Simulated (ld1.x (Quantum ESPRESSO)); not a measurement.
# A TM potential for fluorine, from input to tests

Task: generate the file, and judge it by its errors in other configurations, its logarithmic derivatives, its ghosts and its cutoff.

Program: ld1.x (Quantum ESPRESSO) 7.5. Reference atom: PBE, scalar-relativistic, spherical and spin-unpolarised. All values are calculated.

## 1. The atom and the settings

The settings as typed:

```
element                 : fluorine (F, Z = 9)
type                    : norm-conserving Troullier–Martins (Kleinman–Bylander form)
frozen core             : [He]
valence charge          : 7
reference configuration : 2s2 2p3 (charge +2)
partial waves           : 2s (bound): rc 0.50 bohr; 3d channel at 0.25 Ry: rc 1.10 bohr; 2p (bound): rc 1.10 bohr
local potential         : the p channel
core correction         : not asked for
```

## 2. The generation run

Contents of F.in:

```
 &input
   title='F', zed=9., rel=1, dft='PBE', iswitch=3,
   config='[He] 2s2 2p3 3d-2',
   nld=3, rlderiv=1.20, eminld=-7.0, emaxld=5.0, deld=0.02
 /
 &inputp
   pseudotype=2, tm=.true., lloc=1,
   nlcc=.false.,
   file_pseudopw='F.UPF', file_wfcaegen='ae.wfc', file_wfcncgen='nc.wfc', file_beta='beta', file_chi='chi'
 /
3
2S  1  0   2.00   0.00  0.50  0.50  0.0
3D  3  2  -2.00   0.25  1.10  1.10  0.0
2P  2  1   3.00   0.00  1.10  1.10  0.0
 &test
   configts(1)='2s2 2p3'
 /
```

Run with:

```
$ ld1.x < F.in > F.out
```

The output, F.out (without the banner and most projector matrices):

```text
     Program LD1 v.7.5
     --------------------------- All-electron run ----------------------------

     F
     scalar relativistic calculation

     atomic number is  9.00
     dft =PBE   lsd =0 sic =0 latt =0  beta=0.20 tr2=1.0E-14
     Exchange-correlation= PBE
                           (   1   4   3   4   0   0   0)
     mesh =1105 r(mesh) =  99.76081 a.u. xmin = -7.00 dx = 0.01250
     1 Ry =  13.60569312 eV, c = 137.03599908

     n l     nl                  e(Ry)          e(Ha)          e(eV)
     1 0     1S 1( 2.00)       -52.2029       -26.1015      -710.2567
     2 0     2S 1( 2.00)        -4.9973        -2.4987       -67.9919
     2 1     2P 1( 3.00)        -3.6017        -1.8008       -49.0033

     final scf error:  6.6E-15 reached in  15 iterations

     Etot =    -195.242940 Ry,     -97.621470 Ha,   -2656.415525 eV

     Ekin =     195.202557 Ry,      97.601278 Ha,    2655.866083 eV
     Encl =    -447.458701 Ry,    -223.729351 Ha,   -6087.985775 eV
     Eh   =      75.184471 Ry,      37.592236 Ha,    1022.936845 eV
     Exc  =     -18.171267 Ry,      -9.085633 Ha,    -247.232679 eV

     normalization and overlap integrals

     s(1S/1S) =  1.000000  <r> =   0.1762  <r2> =    0.0419  r(max) =   0.1139
     s(2S/2S) =  1.000000  <r> =   0.9180  <r2> =    1.0055  r(max) =   0.7336
     s(2P/2P) =  1.000000  <r> =   0.8963  <r2> =    1.0103  r(max) =   0.6556

     ------------------------ End of All-electron run ------------------------

     --------------------- Generating NC pseudopotential ---------------------

      Generating local pot.: lloc=1, matching radius rcloc =   1.1000

      Wfc   2S  rcut= 0.498  Using Troullier-Martins method

      Wfc   3D  rcut= 1.108  Using Troullier-Martins method

     ------------------- End of pseudopotential generation -------------------

     [... the all-electron block is printed once more ...]


     Computing logarithmic derivative in   1.20207
     Computing logarithmic derivative in   1.20207
     Computing the partial wave expansion
     R is outside the sphere for l=    0 j= 0.00
       no projector for channel:   1
     R is outside the sphere for l=    2 j= 0.00

     ---------------------- Testing the pseudopotential ----------------------

     F
     scalar relativistic calculation

     atomic number is  9.00   valence charge is  7.00
     dft =PBE   lsd =0 sic =0 latt =0  beta=0.20 tr2=1.0E-14
     mesh =1105 r(mesh) =  99.76081 xmin = -7.00 dx = 0.01250

     n l     nl             e AE (Ry)        e PS (Ry)    De AE-PS (Ry)
     1 0     2S   1( 2.00)       -4.99731       -4.99724       -0.00007
     2 1     2P   1( 3.00)       -3.60167       -3.60170        0.00002

     eps = 8.0E-15  iter = 27

     Etot =    -195.242940 Ry,     -97.621470 Ha,   -2656.415525 eV
     Etotps =   -43.851217 Ry,     -21.925609 Ha,    -596.626203 eV

     Ekin =      29.015499 Ry,      14.507749 Ha,     394.775972 eV
     Encl =     -96.750170 Ry,     -48.375085 Ha,   -1316.353119 eV
     Ehrt =      25.017538 Ry,      12.508769 Ha,     340.380947 eV
     Ecxc =      -6.700509 Ry,      -3.350254 Ha,     -91.165065 eV
     Epseu=       5.566424 Ry,       2.783212 Ha,      75.735062 eV

     ---------------------- End of pseudopotential test ----------------------
```

Run time: 1 s. Hardware: 1 thread of Neoverse-V1, shared host. This counts the later configuration tests of the new file too.

All-electron and pseudo partial waves u(r) = r·R(r), from the program's wave files:

```tsv
r (bohr)	2s AE	2s PS
0.055	-0.4342	0.1086
0.110	-0.4756	0.2061
0.165	-0.3270	0.2851
0.220	-0.1000	0.3476
0.275	0.1445	0.4083
0.330	0.3745	0.4884
0.385	0.5749	0.6029
0.440	0.7402	0.7419
0.495	0.8694	0.8694
0.550	0.9645	0.9645
0.605	1.0291	1.0291
0.660	1.0673	1.0673
0.715	1.0835	1.0835
0.770	1.0815	1.0815
0.825	1.0652	1.0652
0.880	1.0377	1.0377
0.935	1.0018	1.0018
0.990	0.9598	0.9598
1.045	0.9136	0.9136
1.100	0.8648	0.8648
1.155	0.8147	0.8147
1.210	0.7643	0.7643
1.265	0.7143	0.7143
1.320	0.6654	0.6654
1.375	0.6181	0.6181
1.430	0.5727	0.5727
```

## 3. Testing the new file in other configurations

Contents of F.test.in:

```
 &input
   title='F', zed=9., rel=1, dft='PBE', iswitch=2,
   config='[He] 2s2 2p3 3d-2'
 /
 &test
   file_pseudo='F.UPF', nconf=8,
   configts(1)='2s2 2p3',
   configts(2)='2s2 2p5',
   configts(3)='2s2 2p4',
   configts(4)='2s2 2p2',
   configts(5)='2s2 2p1',
   configts(6)='2s2 2p5.3',
   configts(7)='2s2 2p4.5',
   configts(8)='2s1 2p5'
 /
```

Run with:

```
$ ld1.x < F.test.in > F.test.out
```

F.test.out, the pseudopotential blocks:

```text
     ---------------------- Testing the pseudopotential ----------------------

     F
     scalar relativistic calculation

     atomic number is  9.00   valence charge is  7.00
     dft =PBE   lsd =0 sic =0 latt =0  beta=0.20 tr2=1.0E-14
     mesh =1105 r(mesh) =  99.76081 xmin = -7.00 dx = 0.01250

     n l     nl             e AE (Ry)        e PS (Ry)    De AE-PS (Ry)
     1 0     2S   1( 2.00)       -4.99731       -4.99724       -0.00007
     2 1     2P   1( 3.00)       -3.60167       -3.60170        0.00002

     eps = 8.1E-15  iter = 27

     Etot =    -195.242940 Ry,     -97.621470 Ha,   -2656.415526 eV
     Etotps =   -43.851217 Ry,     -21.925609 Ha,    -596.626203 eV

     Ekin =      29.015499 Ry,      14.507749 Ha,     394.775972 eV
     Encl =     -96.750170 Ry,     -48.375085 Ha,   -1316.353119 eV
     Ehrt =      25.017538 Ry,      12.508769 Ha,     340.380947 eV
     Ecxc =      -6.700509 Ry,      -3.350254 Ha,     -91.165065 eV
     Epseu=       5.566424 Ry,       2.783212 Ha,      75.735062 eV

     ---------------------- End of pseudopotential test ----------------------

     ---------------------- Testing the pseudopotential ----------------------

     F
     [...]
     n l     nl             e AE (Ry)        e PS (Ry)    De AE-PS (Ry)
     1 0     2S   1( 2.00)       -2.19758       -2.18759       -0.00999  !
     2 1     2P   1( 5.00)       -0.81670       -0.81494       -0.00175

     eps = 6.3E-15  iter = 14

     Etot =    -199.489330 Ry,     -99.744665 Ha,   -2714.190600 eV
     Etotps =   -48.098205 Ry,     -24.049102 Ha,    -654.409411 eV
     dEtot_ae =      -4.246390 Ry
     dEtot_ps =      -4.246987 Ry,   Delta E=       0.000598 Ry

     [...]
     ---------------------- End of pseudopotential test ----------------------

     ---------------------- Testing the pseudopotential ----------------------

     F
     [...]
     n l     nl             e AE (Ry)        e PS (Ry)    De AE-PS (Ry)
     1 0     2S   1( 2.00)       -3.48292       -3.47725       -0.00567  !
     2 1     2P   1( 4.00)       -2.08065       -2.08132        0.00067

     eps = 3.6E-15  iter = 26

     Etot =    -198.064175 Ry,     -99.032088 Ha,   -2694.800384 eV
     Etotps =   -46.673530 Ry,     -23.336765 Ha,    -635.025726 eV
     dEtot_ae =      -2.821235 Ry
     dEtot_ps =      -2.822313 Ry,   Delta E=       0.001078 Ry

     [...]
     ---------------------- End of pseudopotential test ----------------------

     ---------------------- Testing the pseudopotential ----------------------

     F
     [...]
     n l     nl             e AE (Ry)        e PS (Ry)    De AE-PS (Ry)
     1 0     2S   1( 2.00)       -6.70364       -6.70481        0.00117
     2 1     2P   1( 2.00)       -5.34782       -5.33430       -0.01352  !

     eps = 5.2E-15  iter = 21

     Etot =    -190.786158 Ry,     -95.393079 Ha,   -2595.777923 eV
     Etotps =   -39.399401 Ry,     -19.699700 Ha,    -536.056158 eV
     dEtot_ae =       4.456782 Ry
     dEtot_ps =       4.451816 Ry,   Delta E=       0.004965 Ry

     [...]
     ---------------------- End of pseudopotential test ----------------------

     ---------------------- Testing the pseudopotential ----------------------

     F
     [...]
     n l     nl             e AE (Ry)        e PS (Ry)    De AE-PS (Ry)
     1 0     2S   1( 2.00)       -8.57765       -8.56602       -0.01163  !
     2 1     2P   1( 1.00)       -7.29740       -7.24304       -0.05436  !

     eps = 4.4E-16  iter = 12

     Etot =    -184.479831 Ry,     -92.239915 Ha,   -2509.975963 eV
     Etotps =   -33.123747 Ry,     -16.561874 Ha,    -450.671541 eV
     dEtot_ae =      10.763109 Ry
     dEtot_ps =      10.727470 Ry,   Delta E=       0.035640 Ry

     [...]
     ---------------------- End of pseudopotential test ----------------------

     ---------------------- Testing the pseudopotential ----------------------

     F
     [...]
     n l     nl             e AE (Ry)        e PS (Ry)    De AE-PS (Ry)
     1 0     2S   1( 2.00)       -1.86725       -1.85669       -0.01056  !
     2 1     2P   1( 5.30)       -0.49676       -0.49460       -0.00216

     eps = 2.6E-15  iter = 14

     Etot =    -199.685554 Ry,     -99.842777 Ha,   -2716.860368 eV
     Etotps =   -48.293854 Ry,     -24.146927 Ha,    -657.071355 eV
     dEtot_ae =      -4.442614 Ry
     dEtot_ps =      -4.442637 Ry,   Delta E=       0.000023 Ry

     [...]
     ---------------------- End of pseudopotential test ----------------------

     ---------------------- Testing the pseudopotential ----------------------

     F
     [...]
     n l     nl             e AE (Ry)        e PS (Ry)    De AE-PS (Ry)
     1 0     2S   1( 2.00)       -2.80814       -2.79992       -0.00822  !
     2 1     2P   1( 4.50)       -1.41356       -1.41296       -0.00059

     eps = 2.3E-15  iter = 23

     Etot =    -198.934914 Ry,     -99.467457 Ha,   -2706.647396 eV
     Etotps =   -47.544350 Ry,     -23.772175 Ha,    -646.873841 eV
     dEtot_ae =      -3.691974 Ry
     dEtot_ps =      -3.693133 Ry,   Delta E=       0.001159 Ry

     [...]
     ---------------------- End of pseudopotential test ----------------------

     ---------------------- Testing the pseudopotential ----------------------

     F
     [...]
     n l     nl             e AE (Ry)        e PS (Ry)    De AE-PS (Ry)
     1 0     2S   1( 1.00)       -3.49542       -3.48529       -0.01013  !
     2 1     2P   1( 5.00)       -2.08974       -2.09259        0.00286

     eps = 8.5E-15  iter = 25

     Etot =    -196.660171 Ry,     -98.330085 Ha,   -2675.697932 eV
     Etotps =   -45.279510 Ry,     -22.639755 Ha,    -616.059119 eV
     dEtot_ae =      -1.417231 Ry
     dEtot_ps =      -1.428293 Ry,   Delta E=       0.011062 Ry

     [...]
     ---------------------- End of pseudopotential test ----------------------
```

Energies count from the reference configuration 2s2 2p3; the error is all-electron less pseudo.

```tsv
valence configuration	charge	ΔE all-electron (eV)	error AE − PS (meV)
2s2 2p5	0	-57.775	+8.1
2s2 2p4	+1	-38.385	+15
2s2 2p2	+3	60.638	+68
2s2 2p1	+4	146.440	+485
2s2 2p5.3	-0.3	-60.445	+0.3
2s2 2p4.5	+0.5	-50.232	+16
2s1 2p5	+1	-19.282	+151
```

## 4. Does it scatter like the atom?

Taken from the files of the generation run. The phase is arctan(r·u′/u) with u = r·R, unwrapped, with energies in Ry. A pole is an energy at which the radial function vanishes at the test radius. The pseudo phase is shifted by a multiple of π to meet the all-electron one at the reference energy. Levels narrower than the energy grid can be missing from the poles. The last column is the largest difference on the grid between −1 and +1 Ry.

| channel | radius (bohr) | reference (Ry) | poles AE | poles PS | window around the reference with phases within 0.05 rad (Ry) | largest difference near zero (rad) |
| --- | --- | --- | --- | --- | --- | --- |
| s | 1.20 | -5.00 | -1.77 | -1.73 | the whole range | 0.005 |
| p | 1.20 | -3.60 | -1.15 | -1.07 | below 3.8 | 0.016 |
| d | 1.20 | 0.25 | none | none | the whole range | 0.000 |

Phases (rad) along the scan:

```tsv
E (Ry)	p AE	p PS	s AE	s PS
-7.00	1.041	1.047	0.572	0.576
-6.48	0.969	0.975	0.245	0.249
-5.96	0.861	0.869	-0.216	-0.214
-5.44	0.690	0.698	-0.674	-0.673
-4.92	0.396	0.404	-0.995	-0.995
-4.40	-0.088	-0.083	-1.195	-1.195
-3.88	-0.644	-0.644	-1.325	-1.324
-3.36	-1.034	-1.033	-1.414	-1.412
-2.84	-1.260	-1.258	-1.478	-1.477
-2.32	-1.398	-1.394	-1.528	-1.526
-1.80	-1.490	-1.484	-1.569	-1.566
-1.28	-1.556	-1.549	-1.603	-1.599
-0.76	-1.608	-1.599	-1.632	-1.628
-0.24	-1.651	-1.640	-1.658	-1.654
0.28	-1.688	-1.675	-1.682	-1.677
0.80	-1.722	-1.706	-1.705	-1.700
1.32	-1.754	-1.735	-1.727	-1.721
1.84	-1.786	-1.763	-1.749	-1.742
2.36	-1.819	-1.790	-1.771	-1.763
2.88	-1.853	-1.818	-1.794	-1.785
3.40	-1.890	-1.848	-1.818	-1.808
3.92	-1.932	-1.879	-1.844	-1.833
4.44	-1.981	-1.914	-1.872	-1.860
4.96	-2.038	-1.953	-1.904	-1.890
```

## 5. Cutoff and ghost test in a Bessel basis

A separate test, outside the generator: the pseudo-atom's Hamiltonian at the reference potential is diagonalised in spherical Bessel functions j_l(qr) that vanish at 20 bohr, with q² up to the cutoff.

Even at 400 Ry an occupied level stays 7 mRy from its reference, so no cutoffs are read. The ghost test is not conclusive.

## 6. Results

| quantity | value |
| --- | --- |
| cutoffs | not determined |
| bound ghosts | not determined |
| largest test error (AE − PS) | +485 meV, for 2s2 2p1 |
| largest phase difference near zero energy, channels read | 0.016 rad |

The worst unpolarised test, 2s2 2p1, is off by 485 meV on 146.4 eV; by total energies transferability rates as poor. That test lies far up in energy; among those under 40 eV, nearer to bonding, the largest error is 151 meV. Even at 400 Ry an occupied level stays 7 mRy from its reference, so no cutoffs are read. Ghosts could not be judged. Near zero energy the phases of the channels with partial waves agree within 0.016 rad. These are tests on the free atom; a crystal test is still owed.
